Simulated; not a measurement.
# NaCaPtC6N6: a trial structure relaxed

Where does this trial cell of NaCaPtC6N6 go when cell and atoms are let free?

Computed with an electronic-structure code (DFT PBE, scalar-relativistic, plane waves, PAW, unless a step's input says otherwise).

### Step 1. The structure to begin with

Symmetry: F-43m, No. 216, cubic system. Conventional cell: a = 10.567 Å, b = 10.567 Å, c = 10.567 Å, α = 90.00°, β = 90.00°, γ = 90.00°. Around Na (site symmetry -43m) lie 12 C at 3.77 Å and 12 N at 3.79 Å. Ca (site symmetry -43m) is surrounded by 6 C at 2.11 Å. Pt (site symmetry -43m) is surrounded by 6 N at 2.01 Å. C (site symmetry 2mm) has 1 N at 1.17 Å in its first shell of neighbours. N (site symmetry 2mm) has 1 C at 1.17 Å and 1 Pt at 2.01 Å in its first shell of neighbours.

As a file:

```
Na Ca Pt C N
1.0
     0.00000    5.28350    5.28350
     5.28350    0.00000    5.28350
     5.28350    5.28350    0.00000
Na Ca Pt C N
1 1 1 6 6
Cartesian
  7.9253 7.9253 7.9253
  0.0000 0.0000 0.0000
  5.2835 5.2835 5.2835
  2.1060 5.2835 5.2835
  5.2835 5.2835 2.1060
  5.2835 8.4610 5.2835
  8.4610 5.2835 5.2835
  5.2835 5.2835 8.4610
  5.2835 2.1060 5.2835
  3.2760 5.2835 5.2835
  5.2835 5.2835 3.2760
  5.2835 7.2910 5.2835
  7.2910 5.2835 5.2835
  5.2835 5.2835 7.2910
  5.2835 3.2760 5.2835
```

A structure generator made this guess: cyanide-bridged rock-salt net of two metals, 1 guest cations a cell (F-43m, No. 216). Its size is a rough estimate.

### Step 2. The guess as it stands, on a coarse mesh

Contents of input.yaml:

```yaml
crystal:
  lattice:
    - [0.0, 5.2835, 5.2835]
    - [5.2835, 0.0, 5.2835]
    - [5.2835, 5.2835, 0.0]
  atoms:
    - { symbol: Na, position: [0.75, 0.75, 0.75] }
    - { symbol: Ca, position: [0.0, 0.0, 0.0] }
    - { symbol: Pt, position: [0.5, 0.5, 0.5] }
    - { symbol: C, position: [0.80070029, 0.19929971, 0.19929971] }
    - { symbol: C, position: [0.19929971, 0.19929971, 0.80070029] }
    - { symbol: C, position: [0.80070029, 0.19929971, 0.80070029] }
    - { symbol: C, position: [0.19929971, 0.80070029, 0.80070029] }
    - { symbol: C, position: [0.80070029, 0.80070029, 0.19929971] }
    - { symbol: C, position: [0.19929971, 0.80070029, 0.19929971] }
    - { symbol: "N", position: [0.68997823, 0.31002177, 0.31002177] }
    - { symbol: "N", position: [0.31002177, 0.31002177, 0.68997823] }
    - { symbol: "N", position: [0.68997823, 0.31002177, 0.68997823] }
    - { symbol: "N", position: [0.31002177, 0.68997823, 0.68997823] }
    - { symbol: "N", position: [0.68997823, 0.68997823, 0.31002177] }
    - { symbol: "N", position: [0.31002177, 0.68997823, 0.31002177] }
basis:
  ecutwfc: 420
kpoints:
  mp_grid: { grid: [4, 4, 4] }
hamiltonian:
  xc: pbe
scf:
  occupations: { method: gaussian, width: 0.1 }
  lower_state_search: "off"
output:
  forces: true
  stress: true
  eigenvalues: true
```

Launch:

```bash
dft run input.yaml --threads 1 --pin off --max-ram 2560MiB --backend cpu --events-out ev --progress --plain --runs-dir out
```

The log of the run, shortened:

```text
[...]
SCF converged after 13 iterations
Free energy (F): -19624.993755 eV
[...]
E sigma→0 (E₀):  -19624.950953 eV
Entropy (-TS):   -0.085603 eV (-5.707 meV/atom)
Fermi energy:    4.190802 eV
[...]
--- Forces (eV/Å), atoms counted from 1 ---
  atom   1  Na     0.00000000    -0.00000000     0.00000000
  atom   2  Ca     0.00000000    -0.00000000     0.00000000
  atom   3  Pt     0.00000000    -0.00000000     0.00000000
  atom   4  C      4.05019724    -0.00000000     0.00000000
  atom   5  C      0.00000000    -0.00000000     4.05019724
  atom   6  C     -0.00000000    -4.05019724     0.00000000
  atom   7  C     -4.05019724     0.00000000     0.00000000
  atom   8  C     -0.00000000     0.00000000    -4.05019724
[...]
--- Stress (GPa, compression-positive) ---
       14.009361       0.000000      -0.000000
       -0.000000      14.009361       0.000000
       -0.000000       0.000000      14.009361
  P = ⅓ Tr σ = 14.0094 GPa (140.094 kbar)
--- Band table (eV; the first three rows and the last of 8) ---
[...]
```

Run time: 4.2 s. Hardware: 1 thread of AMD EPYC 9R45 (Zen 5), shared host; peak memory 0.54 GiB.

The probe gives pressure 14.0 GPa, largest force 4.05 eV/Å, gap on this mesh none (metal). A cheap, loose relaxation comes first.

### Step 3. Spin check on a coarse mesh

Changes to input.yaml since step 2:

```diff
@@ -8,3 +8,3 @@
     - { symbol: Ca, position: [0.0, 0.0, 0.0] }
-    - { symbol: Pt, position: [0.5, 0.5, 0.5] }
+    - { symbol: Pt, position: [0.5, 0.5, 0.5], spin: 1.0 }
     - { symbol: C, position: [0.80070029, 0.19929971, 0.19929971] }
@@ -34 +34,4 @@
   eigenvalues: true
+  populations: true
+magnetization:
+  spin_polarized: true
```

Launch:

```bash
dft run input.yaml --threads 1 --pin off --max-ram 2560MiB --backend cpu --events-out ev --progress --plain --runs-dir out
```

The log of the run:

```text
[... 54 lines left out ...]
SCF 1 converged in 15 iterations: F = -19625.089787 eV  dr2 = 1.23e-9
SCF converged after 15 iterations
Magnetization: 0.9990 μB (45.9995 up, 45.0005 down)
Absolute magnetization: 1.1361 μB (∫|ρ↑−ρ↓|, with the PAW one-centre terms)
Spin contamination: 0.0029 ħ² per cell (⟨S²⟩ above its minimum at these occupations)
Per-site moments (μB) at R_I (Å): [(0.0005145572328527721, 1.5568645226806308), (0.004151372209786578, 0.868725014672625), (0.5186426068979049, 0.8280937320191251), (0.003028743591865614, 0.48262500330824987), (0.0030287435918656073, 0.48262500330824987), (0.003028743591865622, 0.48262500330824987), (0.003028743591865619, 0.48262500330824987), (0.0030287435918656463, 0.48262500330824987), (0.003028743591865591, 0.48262500330824987), (0.0334412442728638, 0.48262500330824987), (0.03344124427286384, 0.48262500330824987), (0.03344124427286384, 0.48262500330824987), (0.03344124427286388, 0.48262500330824987), (0.033441244272863824, 0.48262500330824987), (0.03344124427286383, 0.48262500330824987)]
Free energy (F): -19625.089787 eV
Harris-Foulkes:  -19625.089787 eV  (|F-HF|=6.88e-10)
Internal energy: -19625.037215 eV  (E = F + TS)
E sigma→0 (E₀):  -19625.063501 eV
Entropy (-TS):   -0.052572 eV (-3.505 meV/atom)
Fermi energy:    4.042886 eV
--- Per-component energies (eV) ---
  E_band       = -1253.810824
  E_kinetic    = 2345.747153
  E_local      = -10755.380572  (includes V_loc(G=0)·N_el)
  E_nonlocal   = 839.670112
  E_hartree    = 4093.647630
  E_xc         = -1075.712528
  E_vxc        = -1322.987651  (∫ρ·V_xc dr)
  E_paw        = -11936.016653  (= ΣΔE_a)
  E_vpaw       = -548.157654  (= ΣTr[D̂ρ^β])
  E_aug_tail   = 0.000805  (compensation charges beyond the density's cutoff)
  E_ewald      = -3136.993162
  E_smearing   = -0.052572  (= −TS)
  E_closure    = -0.000000  (closes the sum)
  Σ components = -19625.089787   (vs F -19625.089787, Δ=0.00e0)
--- Forces (eV/Å), atoms counted from 1 ---
  atom   1  Na     0.00000000    -0.00000000    -0.00000000
  atom   2  Ca    -0.00000000     0.00000000     0.00000000
  atom   3  Pt     0.00000000    -0.00000000     0.00000000
  atom   4  C      4.14037764    -0.00000000    -0.00000000
  atom   5  C      0.00000000    -0.00000000     4.14037764
  atom   6  C     -0.00000000    -4.14037764     0.00000000
  atom   7  C     -4.14037764     0.00000000    -0.00000000
  atom   8  C     -0.00000000     0.00000000    -4.14037764
  atom   9  C      0.00000000     4.14037764    -0.00000000
  atom  10  N     -0.90648951     0.00000000     0.00000000
  atom  11  N      0.00000000    -0.00000000    -0.90648951
  atom  12  N     -0.00000000     0.90648951     0.00000000
  atom  13  N      0.90648951     0.00000000     0.00000000
  atom  14  N     -0.00000000     0.00000000     0.90648951
  atom  15  N      0.00000000    -0.90648951    -0.00000000
  max |Σ_I F_I| component: 2.10e-15 eV/Å
--- Stress (GPa, compression-positive) ---
       14.317028       0.000000      -0.000000
        0.000000      14.317028       0.000000
       -0.000000       0.000000      14.317028
  P = ⅓ Tr σ = 14.3170 GPa (143.170 kbar)
--- Band table (eV; the first three rows and the last of 16) ---
  k-point 0 ↑: bands = ["-98.0443", "-52.3070", "-52.3070", "-52.3070", "-51.6441", "-34.4091", "-23.5416", "-23.5416", "-23.5416", "-16.2418", "-16.2418", "-16.2418", "-16.2016", "-15.8594", "-15.8594", "-15.6315", "-15.6315", "-15.6315", "-8.0799", "-7.5257", "-7.5257", "-5.3848", "-5.3848", "-5.3848", "-4.0817", "-4.0817", "-4.0817", "-2.9158", "-2.0324", "-2.0324", "-2.0324", "-1.8730", "-1.8730", "-1.8730", "-1.6858", "-1.6858", "-1.3060", "-1.3060", "-1.3060", "-0.7318", "-0.7318", "-0.7318", "-0.2448", "-0.2448", "-0.2448", "3.9938", "3.9938", "4.4464", "4.7786", "4.7786", "4.7786", "5.9618", "5.9618", "5.9618", "6.7772", "6.7772", "6.7772", "7.6098", "8.2893", "8.2893", "8.2893"]
  k-point 1 ↑: bands = ["-98.0443", "-52.3070", "-52.3070", "-52.3070", "-51.6441", "-34.4091", "-23.5416", "-23.5416", "-23.5416", "-16.3394", "-16.2457", "-16.2457", "-16.0473", "-15.8455", "-15.8455", "-15.6927", "-15.6419", "-15.6419", "-8.0191", "-7.5161", "-7.5161", "-5.5355", "-5.4011", "-5.4011", "-4.0514", "-4.0351", "-4.0351", "-2.8289", "-2.1929", "-2.1929", "-2.0835", "-1.9621", "-1.9621", "-1.8158", "-1.4788", "-1.4788", "-1.4231", "-1.4231", "-1.3771", "-0.7915", "-0.5899", "-0.5899", "-0.2497", "-0.2497", "-0.1070", "4.0414", "4.0414", "4.4031", "4.5982", "4.5982", "4.7408", "6.2276", "6.2276", "6.2325", "6.8797", "6.8797", "6.9687", "7.6242", "7.8943", "7.8943", "8.0892"]
  k-point 2 ↑: bands = ["-98.0443", "-52.3070", "-52.3070", "-52.3070", "-51.6441", "-34.4091", "-23.5416", "-23.5416", "-23.5416", "-16.3794", "-16.2495", "-16.2495", "-15.8766", "-15.8303", "-15.8303", "-15.8276", "-15.6537", "-15.6537", "-7.9533", "-7.5063", "-7.5063", "-5.6813", "-5.4174", "-5.4174", "-4.0178", "-3.9831", "-3.9831", "-2.8025", "-2.3519", "-2.3519", "-2.0455", "-1.8981", "-1.8981", "-1.7306", "-1.7140", "-1.7140", "-1.4756", "-1.1528", "-1.1528", "-0.9080", "-0.6180", "-0.6180", "-0.1875", "-0.1875", "0.0542", "4.0977", "4.0977", "4.1720", "4.4334", "4.4334", "5.0076", "6.4219", "6.6049", "6.6049", "7.0429", "7.0429", "7.2842", "7.3366", "7.3366", "7.3921", "7.7658"]
  k-point 7 ↓: bands = ["-97.6369", "-51.8214", "-51.8214", "-51.8214", "-51.6440", "-34.4034", "-23.5414", "-23.5414", "-23.5414", "-16.2800", "-16.2224", "-16.2223", "-16.0027", "-15.8256", "-15.7697", "-15.6305", "-15.5810", "-15.5810", "-7.8500", "-7.2752", "-7.1901", "-5.3816", "-5.2085", "-5.2062", "-3.8942", "-3.8618", "-3.7828", "-2.8505", "-2.2334", "-2.1917", "-2.1067", "-2.1026", "-2.0135", "-1.9776", "-1.8594", "-1.5695", "-1.5368", "-1.4334", "-1.2292", "-0.4053", "-0.3268", "-0.3159", "0.0296", "0.1399", "0.1427", "4.5151", "4.5568", "4.6109", "4.6382", "4.9213", "5.2640", "6.1769", "6.2747", "6.3740", "6.3785", "6.8920", "7.0188", "7.6366", "7.7262", "7.8259", "7.8476"]
--- Löwdin populations: 15 sites ---
  site symbol       q [e]    m [muB]
     0     Na      8.1244     0.0007
     1     Ca      8.3679     0.0063
     2     Pt     16.7148     0.5052
     3      C      4.2413    -0.0109
     4      C      4.2413    -0.0109
     5      C      4.2413    -0.0109
     6      C      4.2413    -0.0109
     7      C      4.2413    -0.0109
     8      C      4.2413    -0.0109
     9      N      5.2392     0.0838
    10      N      5.2392     0.0838
    11      N      5.2392     0.0838
    12      N      5.2392     0.0838
    13      N      5.2392     0.0838
    14      N      5.2392     0.0838
  spilling = 0.009993 (of n_electrons = 91.000000)
```

Run time: 13 s. Hardware: 1 thread of AMD EPYC 9R45 (Zen 5), shared host; peak memory 0.66 GiB.

By site:

| atom | moment in the atom's sphere (μB) | Löwdin electrons |
| --- | --- | --- |
| Na1 | 0.00 | 8.12 |
| Ca2 | 0.00 | 8.37 |
| Pt3 | 0.52 | 16.71 |
| C4 | 0.00 | 4.24 |
| C5 | 0.00 | 4.24 |
| C6 | 0.00 | 4.24 |
| C7 | 0.00 | 4.24 |
| C8 | 0.00 | 4.24 |
| C9 | 0.00 | 4.24 |
| N10 | 0.03 | 5.24 |
| N11 | 0.03 | 5.24 |
| N12 | 0.03 | 5.24 |
| N13 | 0.03 | 5.24 |
| N14 | 0.03 | 5.24 |
| N15 | 0.03 | 5.24 |

The Löwdin counts miss 0.91 of the 91 electrons, which the atomic orbitals do not span, so they are no charges.

The same cell is solved with trial moments on Pt. The largest site moment that stays is 0.52 μB and the cell's total 1.00 μB. The workflow keeps spin only above 0.25 μB on a site, so spin is kept from here on.

(Continued in part 2 of 4.)
